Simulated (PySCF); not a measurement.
# BClGeH4O2: core binding energies at several levels of theory, part 2 of 3

PySCF 2.14.0. Atoms count from 0. The steps go on from the part before.

**6. X-ray photoelectron lines: PBE, X2C**

What the job is given:

```
{"job": {"kind": "xps", "xc": "PBE"}, "charge": 0, "multiplicity": 1}
O      1.256777     0.784008     1.157796
B      1.938057     0.405106     0.049726
O      1.507629    -0.492883    -0.871186
Ge     3.800055     1.262064    -0.281838
Cl     5.123821     0.626184     1.335628
H      0.404438     0.351781     1.291165
H      0.645879    -0.890244    -0.697277
H      4.482601     0.790319    -1.578158
H      3.805284     2.802167    -0.240365
```

With the program's defaults for keys left out, this is: delta-SCF UKS PBE, pcX-2 on the ionised atom, pcseg-1 elsewhere, spin-free X2C.

Output:

```text
ground state, core basis on atom 0 (O), 138 functions
  cycle   1  E = -2732.51777138  |g| = 9.95e-01
  cycle   2  E = -2732.01661656  |g| = 1.88e+00
  cycle   3  E = -2732.69826585  |g| = 1.49e-01
  cycle   4  E = -2732.70144068  |g| = 9.66e-02
  cycle   5  E = -2732.70300059  |g| = 3.59e-02
  cycle   6  E = -2732.70324992  |g| = 6.47e-03
  cycle   7  E = -2732.70326556  |g| = 1.37e-03
  cycle   8  E = -2732.70326610  |g| = 5.43e-04
  cycle   9  E = -2732.70326112  |g| = 1.50e-04
  E(ground) = -2732.70761172 Eh
hole in O 1s of atom 0
  cycle   1  E = -2712.09771148  |g| = 2.24e+00
  cycle   2  E = -2709.12297993  |g| = 2.90e+00
  cycle   3  E = -2712.44644167  |g| = 8.43e-01
  cycle   4  E = -2712.72914841  |g| = 6.08e-01
  cycle   5  E = -2712.88047286  |g| = 2.36e-01
  cycle   6  E = -2712.89820187  |g| = 1.07e-01
  cycle   7  E = -2712.90377583  |g| = 2.81e-02
  cycle   8  E = -2712.90427918  |g| = 6.57e-03
  cycle   9  E = -2712.90430194  |g| = 9.14e-04
  cycle  10  E = -2712.90430133  |g| = 3.17e-04
  E(ion) = -2712.90869687 Eh   <S^2> = 0.7562   hole on atom = 1.000   binding energy = 538.756 eV
ground state, core basis on atom 1 (B), 138 functions
  cycle   1  E = -2732.67439945  |g| = 6.94e-02
  cycle   2  E = -2732.67329412  |g| = 8.68e-02
  cycle   3  E = -2732.67453232  |g| = 3.35e-02
  cycle   4  E = -2732.67470748  |g| = 1.39e-02
  cycle   5  E = -2732.67474888  |g| = 1.56e-03
  cycle   6  E = -2732.67475683  |g| = 2.86e-04
  E(ground) = -2732.67907034 Eh
hole in B 1s of atom 1
  cycle   1  E = -2725.02425691  |g| = 1.19e+00
  cycle   2  E = -2722.10073152  |g| = 2.32e+00
  cycle   3  E = -2725.21477034  |g| = 5.48e-01
  cycle   4  E = -2725.36703734  |g| = 3.57e-01
  cycle   5  E = -2725.43051878  |g| = 1.49e-01
  cycle   6  E = -2725.43853027  |g| = 7.18e-02
  cycle   7  E = -2725.44034306  |g| = 3.12e-02
  cycle   8  E = -2725.44069560  |g| = 9.79e-03
  cycle   9  E = -2725.44074520  |g| = 2.38e-03
  cycle  10  E = -2725.44074714  |g| = 4.64e-04
  E(ion) = -2725.44504004 Eh   <S^2> = 0.7661   hole on atom = 1.000   binding energy = 196.848 eV
ground state, core basis on atom 4 (Cl), 149 functions
  cycle   1  E = -2732.86094697  |g| = 4.13e-01
  cycle   2  E = -2732.86102399  |g| = 5.04e-02
  cycle   3  E = -2732.86084536  |g| = 4.76e-02
  cycle   4  E = -2732.86125899  |g| = 1.47e-02
  cycle   5  E = -2732.86130057  |g| = 3.81e-03
  cycle   6  E = -2732.86130189  |g| = 3.86e-04
  E(ground) = -2732.86544746 Eh
hole in Cl 1s of atom 4
  cycle   1  E = -2627.84835577  |g| = 5.56e+00
  cycle   2  E = -2628.26567486  |g| = 2.33e+00
  cycle   3  E = -2628.79901558  |g| = 8.36e-01
  cycle   4  E = -2629.06383194  |g| = 3.06e-01
  cycle   5  E = -2629.09551601  |g| = 2.11e-01
  cycle   6  E = -2629.11223607  |g| = 4.10e-02
  cycle   7  E = -2629.11288827  |g| = 1.50e-02
  cycle   8  E = -2629.11297744  |g| = 4.10e-03
  cycle   9  E = -2629.11298366  |g| = 8.70e-04
  cycle  10  E = -2629.11298415  |g| = 1.96e-04
  E(ion) = -2629.11710325 Eh   <S^2> = 0.7509   hole on atom = 1.000   binding energy = 2823.136 eV
hole in Cl 2p of atom 4
  cycle   1  E = -2724.86682781  |g| = 1.67e+00
  cycle   2  E = -2724.83638485  |g| = 1.34e+00
  cycle   3  E = -2725.31322135  |g| = 2.01e-01
  cycle   4  E = -2725.32708581  |g| = 1.58e-01
  cycle   5  E = -2725.33662220  |g| = 7.92e-02
  cycle   6  E = -2725.33924190  |g| = 1.18e-02
  cycle   7  E = -2725.33930109  |g| = 2.78e-03
  cycle   8  E = -2725.33930278  |g| = 1.20e-03
  cycle   9  E = -2725.33930524  |g| = 3.06e-04
  E(ion) = -2725.34339937 Eh   <S^2> = 0.7515   hole on atom = 1.001   binding energy = 204.685 eV
  2p3/2 = 203.997 eV   2p1/2 = 205.660 eV
```

It took 22 s on 1 thread of Arm Neoverse N1, shared host; peak memory 0.47 GiB.

Binding energies by hole, beside the orbital energy of the ground state; the difference holds orbital relaxation and, for a density functional, its self-interaction error:

| hole | stands for | environment | ΔSCF (eV; 2p as the shell's mean) | −ε (eV) | ⟨S²⟩ |
| --- | --- | --- | --- | --- | --- |
| O1s on O0 | O0, O2 | oxygen bonded to B, H | 538.76 | 511.7 | 0.756 |
| B1s on B1 | B1 | boron bonded to Ge, 2 O | 196.85 | 178.8 | 0.766 |
| Cl1s on Cl4 | Cl4 | chlorine bonded to Ge | 2823.14 | 2747.6 | 0.751 |
| Cl2p on Cl4 | Cl4 | chlorine bonded to Ge | 204.55 | 189.4 | 0.752 |

Each hole run stands for the others of its class of like atoms.

With the spin-orbit splitting: Cl4 2p3/2 204.00, 2p1/2 205.66 eV. The table gives each 2p level as the mean over the whole 2p shell (two parts 2p3/2, one part 2p1/2), which differs a little from the single hole in the log.

**7. Core holes by ΔSCF: HF, X2C**

Same as in step 6 but for these lines:

```diff
@@ -1,2 +1,2 @@
-{"job": {"kind": "xps", "xc": "PBE"}, "charge": 0, "multiplicity": 1}
+{"job": {"kind": "xps", "xc": "HF"}, "charge": 0, "multiplicity": 1}
 O      1.256777     0.784008     1.157796
```

With the program's defaults for keys left out, this is: delta-SCF UKS HF, pcX-2 on the ionised atom, pcseg-1 elsewhere, spin-free X2C.

Output:

```text
ground state, core basis on atom 0 (O), 138 functions
  cycle   1  E = -2729.93031693  |g| = 6.64e-01
  cycle   2  E = -2730.01779736  |g| = 3.49e-01
  cycle   3  E = -2730.04002879  |g| = 5.65e-02
  cycle   4  E = -2730.04109246  |g| = 1.33e-02
  cycle   5  E = -2730.04116444  |g| = 3.15e-03
  cycle   6  E = -2730.04116848  |g| = 8.87e-04
  cycle   7  E = -2730.04116881  |g| = 3.22e-04
  E(ground) = -2730.04116881 Eh
hole in O 1s of atom 0
  cycle   1  E = -2709.42622648  |g| = 2.20e+00
  cycle   2  E = -2709.95911233  |g| = 1.12e+00
  cycle   3  E = -2710.21873077  |g| = 1.05e-01
  cycle   4  E = -2710.22184225  |g| = 2.96e-02
  cycle   5  E = -2710.22225796  |g| = 1.46e-02
  cycle   6  E = -2710.22245466  |g| = 5.11e-03
  cycle   7  E = -2710.22248694  |g| = 1.54e-03
  cycle   8  E = -2710.22249001  |g| = 5.19e-04
  cycle   9  E = -2710.22249035  |g| = 1.79e-04
  E(ion) = -2710.22249035 Eh   <S^2> = 0.7675   hole on atom = 1.000   binding energy = 539.294 eV
ground state, core basis on atom 1 (B), 138 functions
  cycle   1  E = -2730.01272218  |g| = 4.33e-02
  cycle   2  E = -2730.01298197  |g| = 2.07e-02
  cycle   3  E = -2730.01305374  |g| = 4.43e-03
  cycle   4  E = -2730.01305784  |g| = 6.14e-04
  cycle   5  E = -2730.01305796  |g| = 2.64e-04
  E(ground) = -2730.01305796 Eh
hole in B 1s of atom 1
  cycle   1  E = -2722.33267253  |g| = 1.16e+00
  cycle   2  E = -2722.61628674  |g| = 5.24e-01
  cycle   3  E = -2722.71968254  |g| = 1.44e-01
  cycle   4  E = -2722.72797191  |g| = 3.50e-02
  cycle   5  E = -2722.72872907  |g| = 1.30e-02
  cycle   6  E = -2722.72901907  |g| = 6.63e-03
  cycle   7  E = -2722.72913267  |g| = 3.07e-03
  cycle   8  E = -2722.72915951  |g| = 1.41e-03
  cycle   9  E = -2722.72916490  |g| = 6.53e-04
  cycle  10  E = -2722.72916611  |g| = 2.84e-04
  E(ion) = -2722.72916611 Eh   <S^2> = 0.7792   hole on atom = 1.000   binding energy = 198.205 eV
ground state, core basis on atom 4 (Cl), 149 functions
  cycle   1  E = -2730.19382320  |g| = 1.15e-01
  cycle   2  E = -2730.19403586  |g| = 9.93e-03
  cycle   3  E = -2730.19404636  |g| = 2.88e-03
  cycle   4  E = -2730.19404800  |g| = 9.17e-04
  cycle   5  E = -2730.19404829  |g| = 3.18e-04
  E(ground) = -2730.19404829 Eh
hole in Cl 1s of atom 4
  cycle   1  E = -2625.01800810  |g| = 5.42e+00
  cycle   2  E = -2626.12426559  |g| = 1.15e+00
  cycle   3  E = -2626.24242138  |g| = 1.04e-01
  cycle   4  E = -2626.24440968  |g| = 1.31e-02
  cycle   5  E = -2626.24447813  |g| = 3.64e-03
  cycle   6  E = -2626.24448809  |g| = 1.76e-03
  cycle   7  E = -2626.24449051  |g| = 5.87e-04
  cycle   8  E = -2626.24449096  |g| = 1.76e-04
  E(ion) = -2626.24449096 Eh   <S^2> = 0.7527   hole on atom = 1.000   binding energy = 2828.612 eV
hole in Cl 2p of atom 4
  cycle   1  E = -2722.19952901  |g| = 1.63e+00
  cycle   2  E = -2722.60799231  |g| = 5.65e-01
  cycle   3  E = -2722.65700744  |g| = 2.81e-02
  cycle   4  E = -2722.65749474  |g| = 9.28e-03
  cycle   5  E = -2722.65758164  |g| = 4.47e-03
  cycle   6  E = -2722.65760353  |g| = 2.09e-03
  cycle   7  E = -2722.65760864  |g| = 6.66e-04
  cycle   8  E = -2722.65760944  |g| = 2.70e-04
  E(ion) = -2722.65760944 Eh   <S^2> = 0.7588   hole on atom = 1.001   binding energy = 205.077 eV
  2p3/2 = 204.523 eV   2p1/2 = 206.129 eV
```

Wall time 33 s (1 thread of Arm Neoverse N1, shared host); peak memory 0.5 GiB.

Binding energies by hole, beside the orbital energy of the ground state; the difference holds orbital relaxation and, for a density functional, its self-interaction error:

| hole | stands for | environment | ΔSCF (eV; 2p as the shell's mean) | −ε (eV) | ⟨S²⟩ |
| --- | --- | --- | --- | --- | --- |
| O1s on O0 | O0, O2 | oxygen bonded to B, H | 539.29 | 561.0 | 0.768 |
| B1s on B1 | B1 | boron bonded to Ge, 2 O | 198.20 | 209.0 | 0.779 |
| Cl1s on Cl4 | Cl4 | chlorine bonded to Ge | 2828.61 | 2862.0 | 0.753 |
| Cl2p on Cl4 | Cl4 | chlorine bonded to Ge | 205.06 | 217.5 | 0.759 |

Each hole run stands for the others of its class of like atoms.

With the spin-orbit splitting: Cl4 2p3/2 204.52, 2p1/2 206.13 eV. The table gives each 2p level as the mean over the whole 2p shell (two parts 2p3/2, one part 2p1/2), which differs a little from the single hole in the log.

**8. Core-electron binding energies: SCAN, X2C**

Same as in step 7 but for these lines:

```diff
@@ -1,2 +1,2 @@
-{"job": {"kind": "xps", "xc": "HF"}, "charge": 0, "multiplicity": 1}
+{"job": {"kind": "xps", "basis": "pcX-1"}, "charge": 0, "multiplicity": 1}
 O      1.256777     0.784008     1.157796
```

Level: delta-SCF UKS SCAN, pcX-1 on the ionised atom, pcseg-1 elsewhere, spin-free X2C.

Output:

```text
ground state, core basis on atom 0 (O), 117 functions
  cycle   1  E = -2733.13610456  |g| = 9.27e-01
  cycle   2  E = -2732.86531525  |g| = 1.51e+00
  cycle   3  E = -2733.29050493  |g| = 1.20e-01
  cycle   4  E = -2733.29297572  |g| = 5.89e-02
  cycle   5  E = -2733.29355518  |g| = 2.40e-02
  cycle   6  E = -2733.29365593  |g| = 4.54e-03
  cycle   7  E = -2733.29366092  |g| = 1.68e-03
  cycle   8  E = -2733.29366308  |g| = 2.32e-04
  E(ground) = -2733.43460508 Eh
hole in O 1s of atom 0
  cycle   1  E = -2712.65702532  |g| = 2.21e+00
  cycle   2  E = -2710.22186634  |g| = 2.58e+00
  cycle   3  E = -2713.06013125  |g| = 7.99e-01
  cycle   4  E = -2713.36957892  |g| = 4.20e-01
  cycle   5  E = -2713.43419137  |g| = 2.01e-01
  cycle   6  E = -2713.44819995  |g| = 7.21e-02
  cycle   7  E = -2713.45094314  |g| = 1.88e-02
  cycle   8  E = -2713.45115523  |g| = 5.03e-03
  cycle   9  E = -2713.45117059  |g| = 8.83e-04
  cycle  10  E = -2713.45117032  |g| = 3.43e-04
  E(ion) = -2713.59360065 Eh   <S^2> = 0.7608   hole on atom = 1.000   binding energy = 539.901 eV
ground state, core basis on atom 1 (B), 117 functions
  cycle   1  E = -2733.29117963  |g| = 3.08e-02
  cycle   2  E = -2733.29098078  |g| = 4.03e-02
  cycle   3  E = -2733.29127465  |g| = 9.38e-03
  cycle   4  E = -2733.29128944  |g| = 4.22e-03
  cycle   5  E = -2733.29129009  |g| = 5.61e-04
  cycle   6  E = -2733.29129402  |g| = 2.08e-04
  E(ground) = -2733.43591974 Eh
hole in B 1s of atom 1
  cycle   1  E = -2725.61960647  |g| = 1.17e+00
  cycle   2  E = -2723.15731419  |g| = 2.06e+00
  cycle   3  E = -2725.79494652  |g| = 5.46e-01
  cycle   4  E = -2725.99157790  |g| = 2.41e-01
  cycle   5  E = -2726.01281309  |g| = 1.40e-01
  cycle   6  E = -2726.02020849  |g| = 5.44e-02
  cycle   7  E = -2726.02131760  |g| = 2.21e-02
  cycle   8  E = -2726.02149912  |g| = 8.60e-03
  cycle   9  E = -2726.02153434  |g| = 2.57e-03
  cycle  10  E = -2726.02154123  |g| = 1.03e-03
  cycle  11  E = -2726.02154235  |g| = 3.58e-04
  E(ion) = -2726.16533842 Eh   <S^2> = 0.7731   hole on atom = 1.000   binding energy = 197.843 eV
ground state, core basis on atom 4 (Cl), 129 functions
  cycle   1  E = -2733.47193131  |g| = 3.14e-01
  cycle   2  E = -2733.47208752  |g| = 3.10e-02
  cycle   3  E = -2733.47209284  |g| = 1.58e-02
  cycle   4  E = -2733.47211330  |g| = 6.66e-03
  cycle   5  E = -2733.47212385  |g| = 1.17e-03
  cycle   6  E = -2733.47212540  |g| = 1.92e-04
  E(ground) = -2733.60020732 Eh
hole in Cl 1s of atom 4
  cycle   1  E = -2628.30041948  |g| = 5.47e+00
  cycle   2  E = -2628.96308828  |g| = 2.06e+00
  cycle   3  E = -2629.39586400  |g| = 5.98e-01
  cycle   4  E = -2629.52881180  |g| = 1.94e-01
  cycle   5  E = -2629.54387638  |g| = 1.10e-01
  cycle   6  E = -2629.54791234  |g| = 3.88e-02
  cycle   7  E = -2629.54843051  |g| = 1.26e-02
  cycle   8  E = -2629.54850598  |g| = 3.33e-03
  cycle   9  E = -2629.54851091  |g| = 1.24e-03
  cycle  10  E = -2629.54851238  |g| = 3.32e-04
  E(ion) = -2629.68561518 Eh   <S^2> = 0.7522   hole on atom = 1.000   binding energy = 2827.660 eV
hole in Cl 2p of atom 4
  cycle   1  E = -2725.43557341  |g| = 1.70e+00
  cycle   2  E = -2725.56325483  |g| = 1.15e+00
  cycle   3  E = -2725.88797022  |g| = 1.48e-01
  cycle   4  E = -2725.89616579  |g| = 1.03e-01
  cycle   5  E = -2725.90053936  |g| = 4.89e-02
  cycle   6  E = -2725.90148507  |g| = 8.69e-03
  cycle   7  E = -2725.90151813  |g| = 3.05e-03
  cycle   8  E = -2725.90152422  |g| = 1.09e-03
  cycle   9  E = -2725.90152214  |g| = 3.01e-04
  E(ion) = -2726.03944712 Eh   <S^2> = 0.7518   hole on atom = 1.001   binding energy = 205.739 eV
  2p3/2 = 205.145 eV   2p1/2 = 206.787 eV
```

It took 25 s on 1 thread of Arm Neoverse N1, shared host; peak memory 0.42 GiB.

Binding energies by hole, beside the orbital energy of the ground state; the difference holds orbital relaxation and, for a density functional, its self-interaction error:

| hole | stands for | environment | ΔSCF (eV; 2p as the shell's mean) | −ε (eV) | ⟨S²⟩ |
| --- | --- | --- | --- | --- | --- |
| O1s on O0 | O0, O2 | oxygen bonded to B, H | 539.90 | 517.5 | 0.761 |
| B1s on B1 | B1 | boron bonded to Ge, 2 O | 197.84 | 181.8 | 0.773 |
| Cl1s on Cl4 | Cl4 | chlorine bonded to Ge | 2827.66 | 2762.9 | 0.752 |
| Cl2p on Cl4 | Cl4 | chlorine bonded to Ge | 205.69 | 192.7 | 0.752 |

Each hole run stands for the others of its class of like atoms.

With the spin-orbit splitting: Cl4 2p3/2 205.14, 2p1/2 206.79 eV. The table gives each 2p level as the mean over the whole 2p shell (two parts 2p3/2, one part 2p1/2), which differs a little from the single hole in the log.

**9. Core holes by ΔSCF: SCAN, X2C**

Same as in step 8 but for these lines:

```diff
@@ -1,2 +1,2 @@
-{"job": {"kind": "xps", "basis": "pcX-1"}, "charge": 0, "multiplicity": 1}
+{"job": {"kind": "xps", "basis": "def2-TZVP"}, "charge": 0, "multiplicity": 1}
 O      1.256777     0.784008     1.157796
```

Level: delta-SCF UKS SCAN, def2-TZVP on the ionised atom, pcseg-1 elsewhere, spin-free X2C.

Output:

```text
ground state, core basis on atom 0 (O), 124 functions
  cycle   1  E = -2733.17362575  |g| = 9.40e-01
  cycle   2  E = -2732.86628470  |g| = 1.57e+00
  cycle   3  E = -2733.33396621  |g| = 1.33e-01
  cycle   4  E = -2733.33680196  |g| = 7.21e-02
  cycle   5  E = -2733.33770416  |g| = 2.30e-02
  cycle   6  E = -2733.33780531  |g| = 4.22e-03
  cycle   7  E = -2733.33780973  |g| = 1.64e-03
  cycle   8  E = -2733.33780892  |g| = 3.33e-04
  E(ground) = -2733.47930551 Eh
hole in O 1s of atom 0
  cycle   1  E = -2712.69552245  |g| = 2.13e+00
  cycle   2  E = -2710.28771168  |g| = 2.37e+00
  cycle   3  E = -2713.03303509  |g| = 8.51e-01
  cycle   4  E = -2713.40837709  |g| = 3.89e-01
  cycle   5  E = -2713.45636350  |g| = 2.20e-01
  cycle   6  E = -2713.47313601  |g| = 7.20e-02
  cycle   7  E = -2713.47595912  |g| = 1.88e-02
  cycle   8  E = -2713.47617058  |g| = 5.15e-03
  cycle   9  E = -2713.47618993  |g| = 9.21e-04
  cycle  10  E = -2713.47618810  |g| = 3.59e-04
  E(ion) = -2713.61882254 Eh   <S^2> = 0.7607   hole on atom = 1.000   binding energy = 540.431 eV
ground state, core basis on atom 1 (B), 124 functions
  cycle   1  E = -2733.31289920  |g| = 7.34e-02
  cycle   2  E = -2733.31079371  |g| = 1.28e-01
  cycle   3  E = -2733.31385978  |g| = 1.13e-02
  cycle   4  E = -2733.31388091  |g| = 5.30e-03
  cycle   5  E = -2733.31388835  |g| = 1.02e-03
  cycle   6  E = -2733.31388875  |g| = 2.72e-04
  E(ground) = -2733.45834427 Eh
hole in B 1s of atom 1
  cycle   1  E = -2725.64166943  |g| = 1.15e+00
  cycle   2  E = -2723.23402918  |g| = 1.93e+00
  cycle   3  E = -2725.77414753  |g| = 5.81e-01
  cycle   4  E = -2726.01007875  |g| = 2.11e-01
  cycle   5  E = -2726.02291879  |g| = 1.50e-01
  cycle   6  E = -2726.03179791  |g| = 5.65e-02
  cycle   7  E = -2726.03304665  |g| = 2.06e-02
  cycle   8  E = -2726.03320629  |g| = 7.60e-03
  cycle   9  E = -2726.03323910  |g| = 2.23e-03
  cycle  10  E = -2726.03324465  |g| = 1.05e-03
  cycle  11  E = -2726.03324466  |g| = 3.70e-04
  E(ion) = -2726.17745373 Eh   <S^2> = 0.7694   hole on atom = 1.000   binding energy = 198.123 eV
ground state, core basis on atom 4 (Cl), 126 functions
  cycle   1  E = -2733.32040229  |g| = 4.51e-02
  cycle   2  E = -2733.32027468  |g| = 4.23e-02
  cycle   3  E = -2733.32070707  |g| = 1.18e-02
  cycle   4  E = -2733.32073873  |g| = 3.40e-03
  cycle   5  E = -2733.32074348  |g| = 4.12e-04
  E(ground) = -2733.44790566 Eh
hole in Cl 1s of atom 4
  cycle   1  E = -2628.13873482  |g| = 3.72e+00
  cycle   2  E = -2628.66706473  |g| = 1.62e+00
  cycle   3  E = -2629.12366335  |g| = 4.57e-01
  cycle   4  E = -2629.22970722  |g| = 1.45e-01
  cycle   5  E = -2629.23724911  |g| = 1.02e-01
  cycle   6  E = -2629.24123347  |g| = 1.76e-02
  cycle   7  E = -2629.24135602  |g| = 5.91e-03
  cycle   8  E = -2629.24137126  |g| = 1.85e-03
  cycle   9  E = -2629.24137280  |g| = 6.67e-04
  cycle  10  E = -2629.24137334  |g| = 2.40e-04
  E(ion) = -2629.38068394 Eh   <S^2> = 0.7519   hole on atom = 1.000   binding energy = 2831.813 eV
hole in Cl 2p of atom 4
  cycle   1  E = -2725.27423610  |g| = 1.62e+00
  cycle   2  E = -2725.35958615  |g| = 1.07e+00
  cycle   3  E = -2725.70944099  |g| = 1.84e-01
  cycle   4  E = -2725.72721974  |g| = 1.03e-01
  cycle   5  E = -2725.73126316  |g| = 5.56e-02
  cycle   6  E = -2725.73251000  |g| = 8.79e-03
  cycle   7  E = -2725.73254381  |g| = 2.47e-03
  cycle   8  E = -2725.73254510  |g| = 1.17e-03
  cycle   9  E = -2725.73254433  |g| = 4.15e-04
  E(ion) = -2725.86998718 Eh   <S^2> = 0.7516   hole on atom = 1.001   binding energy = 206.206 eV
  2p3/2 = 205.627 eV   2p1/2 = 207.248 eV
```

It took 28 s on 1 thread of Arm Neoverse N1, shared host; peak memory 0.38 GiB.

The holes in one table. −ε is the ground-state orbital energy:

| hole | stands for | environment | ΔSCF (eV; 2p as the shell's mean) | −ε (eV) | ⟨S²⟩ |
| --- | --- | --- | --- | --- | --- |
| O1s on O0 | O0, O2 | oxygen bonded to B, H | 540.43 | 517.7 | 0.761 |
| B1s on B1 | B1 | boron bonded to Ge, 2 O | 198.12 | 181.8 | 0.769 |
| Cl1s on Cl4 | Cl4 | chlorine bonded to Ge | 2831.81 | 2763.6 | 0.752 |
| Cl2p on Cl4 | Cl4 | chlorine bonded to Ge | 206.17 | 192.9 | 0.752 |

Each hole run stands for the others of its class of like atoms.

With the spin-orbit splitting: Cl4 2p3/2 205.63, 2p1/2 207.25 eV. The table gives each 2p level as the mean over the whole 2p shell (two parts 2p3/2, one part 2p1/2), which differs a little from the single hole in the log.

[end of part 2 of 3]
